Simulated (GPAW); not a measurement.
Write an ASE script for GPAW 26.7.0 that does the following.

| Property | Result |
| --- | --- |
| Task | relaxation of cell and atoms |
| Functional | BLYP |
| Dispersion | D3M(BJ) |
| Potentials or basis | PAW data sets generated in the run's folder for this functional |
| Cutoff | 600 eV |
| Basis | pw |
| k mesh | 7 × 7 × 6 |
| Occupations | fermi-dirac, width 0.05 eV |
| Spin | no spin polarisation |
| Eigensolver | davidson |
| Maxiter | 150 |
| Optimizer | BFGS |
| Fmax | 0.02 eV/Å |
| Max steps | 60 |
| Convergence | density=1e-05 forces=0.0001 |

Crystal: SiSe.

```xyz
2
Lattice="3.5952 0.0000 0.0000 -1.7976 3.1135 0.0000 0.0000 0.0000 3.5987" Properties=species:S:1:pos:R:3 pbc="T T T"
Si    1.7976    1.0378    1.7994
Se    0.0000    0.0000    0.0000
```

The cell was built by a generator and needn't be a form met in nature.

These files were run (other wordings do the same):

run.py

```python
from ase import Atoms
from ase.calculators.mixing import SumCalculator
from ase.filters import FrechetCellFilter
from ase.io import write
from ase.optimize import BFGS
from dftd3.ase import DFTD3
from gpaw import GPAW, PW, setup_paths

setup_paths.insert(0, '.')

atoms = Atoms(['Si', 'Se'],
              cell=[[3.5951980377, 0.0, 0.0],
                    [-1.7975990189, 3.1135328323, 0.0],
                    [0.0, 0.0, 3.59873]],
              scaled_positions=[[0.66667, 0.33333, 0.5],
                                [0.0000033333, -0.0000033333, 0.0]],
              pbc=True)

calc = GPAW(mode=PW(600),
            xc='BLYP',
            kpts={'size': (7, 7, 6), 'gamma': True},
            occupations={'name': 'fermi-dirac', 'width': 0.05},
            nbands=13,
            convergence={'density': 1e-05, 'forces': 0.0001},
            eigensolver='davidson',
            maxiter=150,
            txt='gpaw.txt')
atoms.calc = SumCalculator([calc, DFTD3(method='blyp', damping='d3bjm')])
opt = BFGS(FrechetCellFilter(atoms), trajectory='relax.traj', logfile='-')
done = opt.run(fmax=0.02, steps=60)
calc.write('gs.gpw')
write('result.traj', atoms)
print('Converged:', done)
print('Cell:', atoms.cell.cellpar().round(4))
print('Volume:', round(atoms.get_volume(), 4))
print(atoms.get_scaled_positions().round(5))
```

Potentials or basis: PAW data sets generated in the run's folder for this functional, pw.

Run with:

```bash
$ gpaw-setup -f BLYP Se Si
$ OMP_NUM_THREADS=1 python run.py
```

It gave:

| Item | Value |
| --- | --- |
| Relaxed volume | 19.98 Å³/atom |
| Relaxed cell | a = 3.586 Å, b = 3.586 Å, c = 3.588 Å, α = 90.00°, β = 90.00°, γ = 120.00° |
| Space group after relaxing (to 0.05 Å) | P-6m2 (No. 187) |
| Energy gained by relaxing | 0.3 meV/atom |
| Ionic steps | 4 |
| Pressure after relaxing | 0.0 GPa |
| Band gap on the k mesh | none (metal or under the smearing width) |
| Dispersion energy per atom | -0.834 eV |

Caveat: the real-space grid changes only in steps as the cell moves; pairwise dispersion overbinds metals, which lowers pressure and volume.

It took 28 s on 1 thread of AMD EPYC 9R45 96-Core Processor (Zen 5) (shared host), peak memory 0.25 GiB.
